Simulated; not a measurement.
# BPd2: the cost of one run

Program: an electronic-structure code. Level of theory: DFT PBE, scalar-relativistic, plane waves, PAW. These are calculated values, not measurements.

## Step 1: The starting structure

It takes space group Pnnm (No. 58, orthorhombic). Conventional cell: a = 4.692 Å, b = 5.127 Å, c = 3.110 Å, α = 90.00°, β = 90.00°, γ = 90.00°. B (site symmetry 2/m) is surrounded by 6 Pd at 2.10 to 2.12 Å. Around Pd (site symmetry m) lie 3 B at 2.10 to 2.12 Å.

Structure file:

```cif
data_structure
_symmetry_space_group_name_H-M 'P 1'
_symmetry_Int_Tables_number 1
_cell_length_a 4.6918
_cell_length_b 5.1271
_cell_length_c 3.1096
_cell_angle_alpha 90.000
_cell_angle_beta 90.000
_cell_angle_gamma 90.000
_cell_volume 74.80
loop_
_atom_site_label
_atom_site_type_symbol
_atom_site_fract_x
_atom_site_fract_y
_atom_site_fract_z
_atom_site_occupancy
B1 B 0.00000 0.00000 0.00000 1
B2 B 0.50000 0.50000 0.50000 1
Pd1 Pd 0.25000 0.34489 0.00000 1
Pd2 Pd 0.75000 0.65511 0.00000 1
Pd3 Pd 0.75000 0.15511 0.50000 1
Pd4 Pd 0.25000 0.84489 0.50000 1
```

This is candidate A: structure reported for this formula (Pnnm, No. 58).

(A quick probe on a coarse mesh, which set the mesh and smearing, is not shown.)

## Step 3: A loose first relaxation (candidate A)

input.yaml reads:

```yaml
crystal:
  lattice:
    - [4.6918, 0.0, 0.0]
    - [0.0, 5.1271, 0.0]
    - [0.0, 0.0, 3.1096]
  atoms:
    - { symbol: B, position: [0.0, 0.0, 0.0] }
    - { symbol: B, position: [0.5, 0.5, 0.5] }
    - { symbol: Pd, position: [0.25, 0.34489, 0.0] }
    - { symbol: Pd, position: [0.75, 0.65511, 0.0] }
    - { symbol: Pd, position: [0.75, 0.15511, 0.5] }
    - { symbol: Pd, position: [0.25, 0.84489, 0.5] }
basis:
  ecutwfc: 420
kpoints:
  mp_grid: { grid: [4, 4, 6] }
hamiltonian:
  xc: pbe
scf:
  occupations: { method: gaussian, width: 0.1 }
  lower_state_search: "off"
output:
  forces: true
  stress: true
  eigenvalues: true
relax:
  adjacent_minimum: "off"
  f_tol: 0.04
  max_steps: 70
  cell: { stress_tol: 0.4 }
```

Started as:

```console
$ dft run input.yaml --threads 1 --pin off --max-ram 2560MiB --backend cpu --events-out ev --progress --plain --runs-dir out
```

Q: Estimate wall time and peak memory on 1 thread of Arm Neoverse V2, shared host.

About 34 s, with a peak of 0.39 GiB.
